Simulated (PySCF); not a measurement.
# Ra(CH3)2: forces at shaken geometries

Aim: move all atoms of relaxed Ra(CH3)2 at random and read energies and forces. The species was built from a template and needn't be a known compound.

Method: PBE, Ra CRENBL with ECP78, C def2-SVP, H def2-SVP; scalar-relativistic core potentials, no spin–orbit coupling; program: PySCF 2.14.0.

2 further runs of the same task are left out: 1 for a known fault of the program, 1 that didn't finish.

## (1) Where the work starts

9 atoms, charge 0, spin multiplicity 1.

Bond lengths: Ra1–C2 2.751 Å, Ra1–C6 2.750 Å, C2–H3 1.117 Å, C2–H4 1.117 Å, C2–H5 1.115 Å, C6–H7 1.117 Å, C6–H8 1.116 Å, C6–H9 1.117 Å. Angles: C2–Ra1–C6 99.2°, Ra1–C2–H3 114.0°, Ra1–C2–H4 113.3°, Ra1–C2–H5 111.0°, H3–C2–H4 105.7°, H3–C2–H5 106.3°, H4–C2–H5 106.0°, Ra1–C6–H7 112.3°, Ra1–C6–H8 111.0°, Ra1–C6–H9 114.9°, H7–C6–H8 105.5°, H7–C6–H9 106.2°, H8–C6–H9 106.4°.

As a file:

```
Ra   -0.2692   -1.6436   -0.0007
C     0.0240    0.1179    2.0925
H    -0.7966    0.0654    2.8488
H     0.9721   -0.0308    2.6647
H     0.0469    1.1712    1.7274
C     0.0190    0.1142   -2.0964
H    -0.8350    0.8297   -2.1705
H     0.9282    0.7482   -1.9645
H     0.1121   -0.3642   -3.1012
```

Formal oxidation states: Ra +2. An earlier session relaxed this geometry at PBE, Ra CRENBL with ECP78, C def2-SVP, H def2-SVP (singlet, point group C1).

Its energy there is -103.676103 Eh.

## (2) Atoms moved at random, σ = 0.15 Å

run.py (the lines that set the calculation) reads:

```python
mol = gto.M(atom='''
Ra    -0.21965    -1.32754    -0.05029
C     -0.03724    -0.07232     2.13685
H     -0.66831     0.07887     2.58918
H      1.21220    -0.19636     2.90619
H     -0.07919     1.56023     1.62797
C     -0.06424     0.11080    -2.10699
H     -0.70668     0.68274    -2.43002
H      0.60439     0.67250    -1.69392
H      0.16012    -0.50090    -2.97898''',
    basis={'Ra': 'CRENBL', 'C': 'def2-SVP', 'H': 'def2-SVP'},
    ecp={'Ra': 'CRENBL'},
    charge=0, spin=0)
mf = dft.RKS(mol, xc='PBE')
mf.grids.atom_grid = (50, 194)
mf = mf.density_fit()  # fitting sets: Ra AutoAux, C def2-universal-JKFIT, H def2-universal-JKFIT
mf.conv_tol = 1e-08; mf.max_cycle = 55
mf.kernel(dm0)  # dm0: the density of the relaxed state
```

Command:

```sh
> OMP_NUM_THREADS=2 python run.py
```

Log:

```text
init E= -103.326635379784
  HOMO = -0.210198241701839  LUMO = -0.17496802120117  gap/eV = 0.95866
cycle= 1 E= -103.264496746373  delta_E= 0.0621  |g|= 0.509  |ddm|= 3.96
  HOMO = -0.0712963181483239  LUMO = -0.0438337070596963  gap/eV = 0.74730
cycle= 2 E= -102.193022065757  delta_E= 1.07  |g|= 1.44  |ddm|= 7.99
  HOMO = -0.145811358343066  LUMO = -0.0769835003275947  gap/eV = 1.87290
cycle= 3 E= -103.312886584232  delta_E= -1.12  |g|= 0.395  |ddm|= 7.53
  HOMO = -0.132863650421909  LUMO = -0.0684752628198062  gap/eV = 1.75210
cycle= 4 E= -103.366076304836  delta_E= -0.0532  |g|= 0.114  |ddm|= 0.737
  HOMO = -0.130559308225349  LUMO = -0.0714460305740374  gap/eV = 1.60855
cycle= 5 E= -103.371199556488  delta_E= -0.00512  |g|= 0.0654  |ddm|= 0.576
  HOMO = -0.12706712516248  LUMO = -0.0696380040903399  gap/eV = 1.56273
cycle= 6 E= -103.37276056971  delta_E= -0.00156  |g|= 0.00963  |ddm|= 0.116
  HOMO = -0.129126104935919  LUMO = -0.0696987096529629  gap/eV = 1.61710
cycle= 7 E= -103.372760868464  delta_E= -2.99e-07  |g|= 0.0101  |ddm|= 0.114
  HOMO = -0.128129429029661  LUMO = -0.069702607608134  gap/eV = 1.58987
cycle= 8 E= -103.372795267665  delta_E= -3.44e-05  |g|= 0.00117  |ddm|= 0.0471
  HOMO = -0.128260726435284  LUMO = -0.0697782413943511  gap/eV = 1.59139
cycle= 9 E= -103.372795732007  delta_E= -4.64e-07  |g|= 0.000238  |ddm|= 0.00405
  HOMO = -0.128240376770073  LUMO = -0.0697744104484581  gap/eV = 1.59094
cycle= 10 E= -103.372795748096  delta_E= -1.61e-08  |g|= 7.45e-05  |ddm|= 0.000718
  HOMO = -0.128238118548863  LUMO = -0.0697723797622078  gap/eV = 1.59093
cycle= 11 E= -103.372795750483  delta_E= -2.39e-09  |g|= 1.69e-05  |ddm|= 0.000201
  HOMO = -0.12823799277265  LUMO = -0.0697723951164591  gap/eV = 1.59093
Extra cycle  E= -103.37279575015  delta_E= 3.33e-10  |g|= 3.61e-05  |ddm|= 0.000102
converged SCF energy = -103.37279575015
```

Run time: 3.8 s. Hardware: 2 threads of Arm Neoverse V1, shared host.

It gives: E = -103.372796 Eh (+8.253 eV from the relaxed state), HOMO -3.49 eV, LUMO -1.90 eV, Mulliken charge on Ra1 +0.99 e, largest force component 25.281 eV/Å. 

| atom | Fx | Fy | Fz (eV/Å) |
| --- | --- | --- | --- |
| Ra1 | -0.239 | -2.496 | 0.093 |
| C2 | 25.281 | -1.529 | -14.757 |
| H3 | -21.980 | 5.107 | 17.121 |
| H4 | -3.714 | 0.658 | -1.943 |
| H5 | 0.427 | -3.221 | 0.905 |
| C6 | 1.447 | -8.722 | 0.225 |
| H7 | -7.827 | 6.815 | -3.591 |
| H8 | 5.598 | 3.830 | 2.298 |
| H9 | 1.006 | -0.443 | -0.350 |

## (3) Atoms moved at random, σ = 0.15 Å

run.py (the lines that set the calculation) reads:

```python
mol = gto.M(atom='''
Ra    -0.18924    -1.48432    -0.03924
C     -0.14777    -0.12150     2.26463
H     -1.11602     0.10167     2.81631
H      0.79100    -0.16385     2.79593
H      0.27393     1.19282     1.46155
C      0.17538     0.09836    -2.01055
H     -0.85785     0.68103    -2.14664
H      1.04787     0.93600    -2.14519
H      0.22408    -0.23221    -2.99682''',
    basis={'Ra': 'CRENBL', 'C': 'def2-SVP', 'H': 'def2-SVP'},
    ecp={'Ra': 'CRENBL'},
    charge=0, spin=0)
mf = dft.RKS(mol, xc='PBE')
mf.grids.atom_grid = (50, 194)
mf = mf.density_fit()  # fitting sets: Ra AutoAux, C def2-universal-JKFIT, H def2-universal-JKFIT
mf.conv_tol = 1e-08; mf.max_cycle = 55
mf.kernel(dm0)  # dm0: the density of the relaxed state
```

Command:

```sh
> OMP_NUM_THREADS=2 python run.py
```

Log:

```text
init E= -103.443428314026
  HOMO = -0.242234492952146  LUMO = -0.137252614553672  gap/eV = 2.85670
cycle= 1 E= -103.546187527981  delta_E= -0.103  |g|= 0.356  |ddm|= 3.35
  HOMO = -0.082442730636588  LUMO = -0.0621330527003146  gap/eV = 0.55265
cycle= 2 E= -103.216150337594  delta_E= 0.33  |g|= 0.933  |ddm|= 6.87
  HOMO = -0.139155044736567  LUMO = -0.0714474216503636  gap/eV = 1.84242
cycle= 3 E= -103.555331905448  delta_E= -0.339  |g|= 0.327  |ddm|= 6.08
  HOMO = -0.143733912467271  LUMO = -0.0704817927148866  gap/eV = 1.99329
cycle= 4 E= -103.59356014376  delta_E= -0.0382  |g|= 0.0665  |ddm|= 0.821
  HOMO = -0.134409004827443  LUMO = -0.0707208249205262  gap/eV = 1.73304
cycle= 5 E= -103.594404941496  delta_E= -0.000845  |g|= 0.0499  |ddm|= 0.539
  HOMO = -0.133219472303844  LUMO = -0.0713394360047452  gap/eV = 1.68384
cycle= 6 E= -103.595110494309  delta_E= -0.000706  |g|= 0.0152  |ddm|= 0.166
  HOMO = -0.133722660863837  LUMO = -0.0709583501040392  gap/eV = 1.70790
cycle= 7 E= -103.595200360733  delta_E= -8.99e-05  |g|= 0.00294  |ddm|= 0.0568
  HOMO = -0.134237052817717  LUMO = -0.0710652127496996  gap/eV = 1.71899
cycle= 8 E= -103.595203752273  delta_E= -3.39e-06  |g|= 0.000417  |ddm|= 0.0182
  HOMO = -0.134280750030216  LUMO = -0.0710940309337857  gap/eV = 1.71940
cycle= 9 E= -103.595203814332  delta_E= -6.21e-08  |g|= 8.54e-05  |ddm|= 0.00104
  HOMO = -0.134281649095715  LUMO = -0.0710919409791906  gap/eV = 1.71948
cycle= 10 E= -103.595203816952  delta_E= -2.62e-09  |g|= 1.98e-05  |ddm|= 0.000651
  HOMO = -0.134287012430569  LUMO = -0.0710931666699199  gap/eV = 1.71959
Extra cycle  E= -103.595203816421  delta_E= 5.31e-10  |g|= 4.45e-05  |ddm|= 0.00023
converged SCF energy = -103.595203816421
```

It took 3.7 s on 2 threads of Arm Neoverse V1, shared host.

Read off: E = -103.595204 Eh (+2.201 eV from the relaxed state), HOMO -3.65 eV, LUMO -1.93 eV, Mulliken charge on Ra1 +1.02 e, largest force component 4.168 eV/Å. 

| atom | Fx | Fy | Fz (eV/Å) |
| --- | --- | --- | --- |
| Ra1 | -0.242 | -1.297 | 0.633 |
| C2 | -0.276 | 2.845 | -2.840 |
| H3 | 1.070 | 0.311 | 0.039 |
| H4 | 0.558 | 0.005 | 1.270 |
| H5 | -1.307 | -2.841 | 1.855 |
| C6 | 0.309 | 4.168 | 0.503 |
| H7 | 1.436 | -0.337 | 0.593 |
| H8 | -1.768 | -1.124 | 0.714 |
| H9 | 0.220 | -1.731 | -2.768 |

## (4) Atoms moved at random, σ = 0.1 Å

run.py (the lines that set the calculation) reads:

```python
mol = gto.M(atom='''
Ra    -0.23244    -1.69525     0.02328
C      0.02152     0.09470     2.05059
H     -0.95854     0.00184     2.81085
H      0.97817    -0.01505     2.65323
H      0.09311     1.18665     1.80939
C      0.20203     0.22870    -2.10946
H     -0.93018     0.86616    -2.09905
H      0.96652     0.61491    -2.13916
H      0.06121    -0.27464    -2.99969''',
    basis={'Ra': 'CRENBL', 'C': 'def2-SVP', 'H': 'def2-SVP'},
    ecp={'Ra': 'CRENBL'},
    charge=0, spin=0)
mf = dft.RKS(mol, xc='PBE')
mf.grids.atom_grid = (50, 194)
mf = mf.density_fit()  # fitting sets: Ra AutoAux, C def2-universal-JKFIT, H def2-universal-JKFIT
mf.conv_tol = 1e-08; mf.max_cycle = 55
mf.kernel(dm0)  # dm0: the density of the relaxed state
```

Command:

```sh
> OMP_NUM_THREADS=2 python run.py
```

Log:

```text
init E= -103.568189032565
  HOMO = -0.151606757621112  LUMO = -0.0889535632372827  gap/eV = 1.70488
cycle= 1 E= -103.570132645956  delta_E= -0.00194  |g|= 0.132  |ddm|= 0.766
  HOMO = -0.113172944798363  LUMO = -0.0725864438803061  gap/eV = 1.10441
cycle= 2 E= -103.544996206904  delta_E= 0.0251  |g|= 0.286  |ddm|= 2.84
  HOMO = -0.139916852148303  LUMO = -0.0752001561884263  gap/eV = 1.76103
cycle= 3 E= -103.573352318968  delta_E= -0.0284  |g|= 0.0901  |ddm|= 2.84
  HOMO = -0.130905495031612  LUMO = -0.0747283252673423  gap/eV = 1.52866
cycle= 4 E= -103.576180848842  delta_E= -0.00283  |g|= 0.0285  |ddm|= 0.55
  HOMO = -0.132312864537962  LUMO = -0.0748739792167399  gap/eV = 1.56299
cycle= 5 E= -103.576400865098  delta_E= -0.00022  |g|= 0.0105  |ddm|= 0.108
  HOMO = -0.131298163577474  LUMO = -0.074974789382388  gap/eV = 1.53264
cycle= 6 E= -103.576447075392  delta_E= -4.62e-05  |g|= 0.00232  |ddm|= 0.0754
  HOMO = -0.131388209759736  LUMO = -0.0749594170913372  gap/eV = 1.53551
cycle= 7 E= -103.576449077343  delta_E= -2e-06  |g|= 0.000701  |ddm|= 0.00887
  HOMO = -0.131467262430922  LUMO = -0.0749641768215916  gap/eV = 1.53753
cycle= 8 E= -103.576449309038  delta_E= -2.32e-07  |g|= 7.42e-05  |ddm|= 0.00694
  HOMO = -0.131477327689593  LUMO = -0.0749677393841726  gap/eV = 1.53770
cycle= 9 E= -103.576449311158  delta_E= -2.12e-09  |g|= 1.17e-05  |ddm|= 0.000369
  HOMO = -0.131475731836501  LUMO = -0.0749679427304724  gap/eV = 1.53766
Extra cycle  E= -103.576449311046  delta_E= 1.12e-10  |g|= 2.06e-05  |ddm|= 0.0001
converged SCF energy = -103.576449311046
```

Run time: 3.6 s. Hardware: 2 threads of Arm Neoverse V1, shared host.

Result: E = -103.576449 Eh (+2.712 eV from the relaxed state), HOMO -3.58 eV, LUMO -2.04 eV, Mulliken charge on Ra1 +0.94 e, largest force component 18.343 eV/Å. 

| atom | Fx | Fy | Fz (eV/Å) |
| --- | --- | --- | --- |
| Ra1 | 0.102 | 0.548 | -0.424 |
| C2 | -1.272 | 0.178 | 1.617 |
| H3 | 2.237 | 0.185 | -1.359 |
| H4 | -0.616 | -0.336 | 0.095 |
| H5 | -0.355 | -0.110 | -0.237 |
| C6 | -18.343 | -6.637 | 2.992 |
| H7 | 3.416 | -0.964 | 0.280 |
| H8 | 15.158 | 8.968 | -0.206 |
| H9 | -0.327 | -1.832 | -2.758 |

## (5) The displacements side by side

| σ (Å) | energy rise (eV) | harmonic estimate −½ F·u (eV) | largest force component (eV/Å) |
| --- | --- | --- | --- |
| 0.15 | 8.253 | 7.681 | 25.28 |
| 0.15 | 2.201 | 1.739 | 4.17 |
| 0.1 | 2.712 | 2.988 | 18.34 |

Every displacement raises the energy. For a harmonic well the rise equals −½ F·u; the two differ by at most 21 % here (a move with σ = 0.15 Å), from anharmonicity, the grid and the small forces left at the relaxed point. The bases are small and lack diffuse functions. Spin–orbit coupling is left out.
